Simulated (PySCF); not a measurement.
# C₆H₉O₃−: a tour of settings, part 2 of 2

PySCF 2.14.0. Atoms count from 0. The steps go on from the part before.

### 5 Shielding tensors: PBE0/pcSseg-1

The job: settings as JSON, then the geometry in Å.

```
{"job": {"kind": "nmr", "xc": "PBE0", "basis": "pcSseg-1", "pop": false, "grid": 1}, "charge": -1, "multiplicity": 1}
C      3.174571    -0.493034    -0.401945
C      1.731992    -0.182743     0.041248
O      1.482261    -0.207106     1.257604
C      0.862269     0.089494    -1.026979
C     -0.499268     0.400625    -0.999048
O     -1.167303     0.607704    -2.047110
C     -1.219322     0.508743     0.343627
C     -2.576883    -0.194378     0.278623
O     -3.401624     0.334111    -0.729106
H      3.564479     0.315970    -1.017422
H      3.809264    -0.616652     0.474078
H      3.192867    -1.411593    -0.987223
H      1.298279     0.046126    -2.019640
H     -0.598653     0.084661     1.129928
H     -1.382974     1.570562     0.554296
H     -3.114145    -0.089822     1.232153
H     -2.413711    -1.273123     0.102294
H     -2.750859     0.516772    -1.461795
```

Method: GIAO PBE0/pcSseg-1 NMR shielding, non-relativistic, gas phase.

Output:

```text
final grid: 68872 points
cycle   1  E = -458.9287335544  dE =  1.313e+00  |g| = 1.223e+00  |ddm| = 3.831e+00
cycle   2  E = -458.3061509696  dE =  6.226e-01  |g| = 2.182e+00  |ddm| = 4.050e+00
cycle   3  E = -459.1893267348  dE = -8.832e-01  |g| = 3.504e-01  |ddm| = 3.198e+00
cycle   4  E = -459.2160304780  dE = -2.670e-02  |g| = 8.762e-02  |ddm| = 4.066e-01
cycle   5  E = -459.2171932020  dE = -1.163e-03  |g| = 3.654e-02  |ddm| = 9.087e-02
cycle   6  E = -459.2174604802  dE = -2.673e-04  |g| = 8.040e-03  |ddm| = 3.882e-02
cycle   7  E = -459.2174686401  dE = -8.160e-06  |g| = 4.686e-03  |ddm| = 1.161e-02
cycle   8  E = -459.2174727671  dE = -4.127e-06  |g| = 8.027e-04  |ddm| = 4.608e-03
cycle   9  E = -459.2174728966  dE = -1.294e-07  |g| = 2.872e-04  |ddm| = 1.419e-03
cycle  10  E = -459.2174729158  dE = -1.925e-08  |g| = 6.498e-05  |ddm| = 3.375e-04
cycle  11  E = -459.2174729166  dE = -8.464e-10  |g| = 3.167e-05  |ddm| = 1.057e-04
cycle  12  E = -459.2174729169  dE = -2.159e-10  |g| = 8.785e-06  |ddm| = 3.257e-05
converged SCF energy = -459.2174729169

GIAO shielding tensors (ppm)
atom      isotropic    diamagn.    paramagn.     s11        s22        s33       span
  0 C      153.702     252.594     -98.892    116.105    154.179    190.821     74.716
  1 C       -0.694     243.854    -244.549   -102.619     -1.056    101.592    204.212
  2 O     -129.231     407.930    -537.161   -517.043   -211.416    340.766    857.809
  3 C       89.669     258.078    -168.409      8.946    126.291    133.769    124.822
  4 C      -11.419     249.599    -261.018    -89.061    -46.325    101.128    190.189
  5 O      -70.048     401.709    -471.757   -386.894   -128.220    304.969    691.864
  6 C      149.211     251.044    -101.832    135.915    151.327    160.391     24.476
  7 C      118.204     244.862    -126.659     93.939    104.292    156.380     62.440
  8 O      301.963     394.390     -92.427    269.869    292.874    343.145     73.276
  9 H       29.716      30.104      -0.388     26.229     29.919     32.999      6.770
 10 H       30.988      29.904       1.084     28.186     29.640     35.139      6.953
 11 H       29.558      30.347      -0.789     26.262     29.595     32.817      6.555
 12 H       26.955      35.275      -8.320     23.673     24.980     32.211      8.538
 13 H       27.052      33.117      -6.065     20.969     25.131     35.055     14.086
 14 H       30.179      31.622      -1.443     27.359     29.053     34.126      6.767
 15 H       28.064      29.460      -1.396     23.043     28.184     32.965      9.922
 16 H       27.651      30.861      -3.210     23.086     27.962     31.905      8.819
 17 H       23.408      31.189      -7.780      7.956     20.853     41.417     33.461
```

Wall time 21 s (1 thread of Intel Xeon Platinum 8488C, shared host); peak memory 0.81 GiB.

Shifts follow as δ = σ(reference) − σ, with reference shieldings (ppm) from runs at the same level and on the same kind of geometry: 1H TMS 31.72, 13C TMS 186.9, 17O H2O 336.1. The references are single molecules in the gas phase, so shifts against H2O, NH3, PH3, H3PO4 or CFCl3 are not on the usual liquid scales and can be off by tens of ppm. Atoms listed in one row are averaged.

```csv
atoms,environment,σ (ppm),δ (ppm)
C4,β carbon of a C=C–C=O unit,-11.4,198.3
C1,ketone carbonyl carbon,-0.7,187.6
C3,α carbon of a C=C–C=O unit,89.7,97.3
C7,sp3 CH2 bonded to O,118.2,68.7
C6,allylic sp3 CH2,149.2,37.7
C0,methyl carbon α to a carbonyl,153.7,33.2
H17,hydrogen on an alcohol oxygen,23.41,8.31
H12,hydrogen on an α carbon of a C=C–C=O unit,26.95,4.76
"H15, H16",hydrogen on an sp3 CH2 bonded to O,27.86,3.86
"H13, H14",hydrogen on an allylic sp3 CH2,28.62,3.10
"H9, H10, H11",hydrogen on a methyl carbon α to a carbonyl,30.09,1.63
O2,ketone oxygen,-129.2,465.3
O5,oxygen bonded to C,-70.0,406.1
O8,alcohol oxygen,302.0,34.1
```

### 6 Shielding tensors: LC-wPBE/6-31G*

The job: settings as JSON, then the geometry in Å.

```
{"job": {"kind": "nmr", "xc": "LC-wPBE", "basis": "6-31G*", "pop": true, "scf": {"max_cycle": 67}}, "charge": -1, "multiplicity": 1}
C      3.269808    -0.507825    -0.414003
C      1.783952    -0.188225     0.042485
O      1.526729    -0.213319     1.295332
C      0.888137     0.092179    -1.057788
C     -0.514246     0.412644    -1.029019
O     -1.202322     0.625935    -2.108523
C     -1.255902     0.524005     0.353936
C     -2.654189    -0.200209     0.286982
O     -3.503673     0.344134    -0.750979
H      3.671413     0.325449    -1.047945
H      3.923542    -0.635152     0.488300
H      3.288653    -1.453941    -1.016840
H      1.337227     0.047510    -2.080229
H     -0.616613     0.087201     1.163826
H     -1.424463     1.617679     0.570925
H     -3.207569    -0.092517     1.269118
H     -2.486122    -1.311317     0.105363
H     -2.833385     0.532275    -1.505649
```

Level: GIAO LC-wPBE/6-31G* NMR shielding, non-relativistic, gas phase.

Output:

```text
final grid: 149224 points
cycle   1  E = -459.0876127333  dE =  1.008e+00  |g| = 1.317e+00  |ddm| = 3.923e+00
cycle   2  E = -458.8589412386  dE =  2.287e-01  |g| = 1.785e+00  |ddm| = 2.549e+00
cycle   3  E = -459.4401060124  dE = -5.812e-01  |g| = 1.541e-01  |ddm| = 1.588e+00
cycle   4  E = -459.4448385136  dE = -4.733e-03  |g| = 7.602e-02  |ddm| = 1.707e-01
cycle   5  E = -459.4460174447  dE = -1.179e-03  |g| = 1.632e-02  |ddm| = 7.552e-02
cycle   6  E = -459.4460990845  dE = -8.164e-05  |g| = 5.163e-03  |ddm| = 2.615e-02
cycle   7  E = -459.4461098481  dE = -1.076e-05  |g| = 1.933e-03  |ddm| = 1.195e-02
cycle   8  E = -459.4461113019  dE = -1.454e-06  |g| = 8.136e-04  |ddm| = 4.576e-03
cycle   9  E = -459.4461115388  dE = -2.369e-07  |g| = 3.519e-04  |ddm| = 1.664e-03
cycle  10  E = -459.4461115748  dE = -3.597e-08  |g| = 1.310e-04  |ddm| = 5.203e-04
cycle  11  E = -459.4461115813  dE = -6.519e-09  |g| = 2.503e-05  |ddm| = 2.756e-04
cycle  12  E = -459.4461115820  dE = -6.529e-10  |g| = 1.428e-05  |ddm| = 7.405e-05
converged SCF energy = -459.4461115820

GIAO shielding tensors (ppm)
atom      isotropic    diamagn.    paramagn.     s11        s22        s33       span
  0 C      162.219     252.200     -89.982    132.090    161.471    193.096     61.006
  1 C        9.221     242.861    -233.640    -92.814      7.349    113.128    205.942
  2 O     -102.611     405.831    -508.442   -462.306   -193.176    347.651    809.956
  3 C       98.424     257.365    -158.941     20.441    135.655    139.176    118.735
  4 C        0.239     246.685    -246.445    -80.288    -32.801    113.807    194.095
  5 O      -36.850     397.673    -434.523   -327.805   -106.396    323.652    651.456
  6 C      158.639     253.081     -94.442    148.335    159.585    167.998     19.663
  7 C      131.712     243.628    -111.916    108.847    119.176    167.112     58.265
  8 O      305.138     397.143     -92.005    287.053    295.276    333.087     46.033
  9 H       29.870      29.148       0.722     26.719     30.099     32.792      6.073
 10 H       30.743      28.400       2.342     28.002     29.640     34.585      6.583
 11 H       29.775      29.382       0.393     26.880     29.769     32.676      5.796
 12 H       27.368      32.362      -4.994     24.326     25.161     32.617      8.291
 13 H       27.553      32.843      -5.290     21.940     26.311     34.406     12.466
 14 H       29.921      31.665      -1.743     27.237     29.236     33.291      6.053
 15 H       28.253      29.068      -0.815     23.774     28.313     32.671      8.897
 16 H       27.762      29.925      -2.163     23.653     28.147     31.485      7.832
 17 H       24.793      26.921      -2.128     11.176     23.316     39.887     28.711
```

It took 35 s on 1 thread of Intel Xeon Platinum 8488C, shared host.

All coordinates were scaled by 1.03, so these values belong to a distorted geometry and are kept out of the summary. Its HOMO lies at -3.54 eV, against -1.48 eV in step 5 (PBE0/pcSseg-1), a different level, so the two don't compare directly.

### 7 Run by run: spin-spin couplings

Couplings (Hz), each a mean over the pairs like the one named, with basis size and wall time:

| run | C3–H12 | C7–H15 | C6–H13 | C0–H9 | O8–H17 | H13–H14 | H9–H10 | functions | time |
| --- | --- | --- | --- | --- | --- | --- | --- | --- | --- |
| BLYP/6-311G** in chloroform | 134.2 | 131.2 | 124.6 | 120.4 | -55.4 | -12.0 | -11.2 | 216 | 26 s |
| BLYP/pcSseg-1 | 147.5 | 149.1 | 147.2 | 137.8 | -67.8 | -11.7 | -10.7 | 198 | 54 s |

### 8 Summary of results

What follows sums up all 2 parts.

```
                                                              quantity                                            value
                         largest coupling of the table (BLYP/6-311G**)                         1J(C,H) C3–H12, 134.2 Hz
                                13C shifts against TMS (PBE0/pcSseg-1)         198.3, 187.6, 97.3, 68.7, 37.7, 33.2 ppm
1H shifts against TMS (PBE0/pcSseg-1, means over atoms taken as alike)                 8.31, 4.76, 3.86, 3.10, 1.63 ppm
                                17O shifts against H2O (PBE0/pcSseg-1)                           465.3, 406.1, 34.1 ppm
                              range of J(C3,H12), mean over like pairs                                134.2 to 147.5 Hz
                                         property runs in this session  5, of which 1 failed and 1 gave unsound results
```

In words: Single values in the summary come from the first sound run of each kind (BLYP/6-311G**; PBE0/pcSseg-1), which need not be the best level. Of the pairs tabulated at BLYP/6-311G**, C3–H12 couples most strongly (134.2 Hz; Fermi contact 131.6 Hz). Couplings across rotatable bonds belong to this one conformer; where others are populated, the observed values are averages, and the simulated multiplets take (2 J gauche + J anti)/3 across rotating chain bonds. At PBE0/pcSseg-1: The largest span, 858 ppm, is at O2, where the paramagnetic term is -537 ppm. The coupling C3–H12, as a mean over pairs of its kind, runs from 134.2 Hz (BLYP/6-311G** in chloroform) to 147.5 Hz (BLYP/pcSseg-1). Couplings from bases without tight functions are rough.
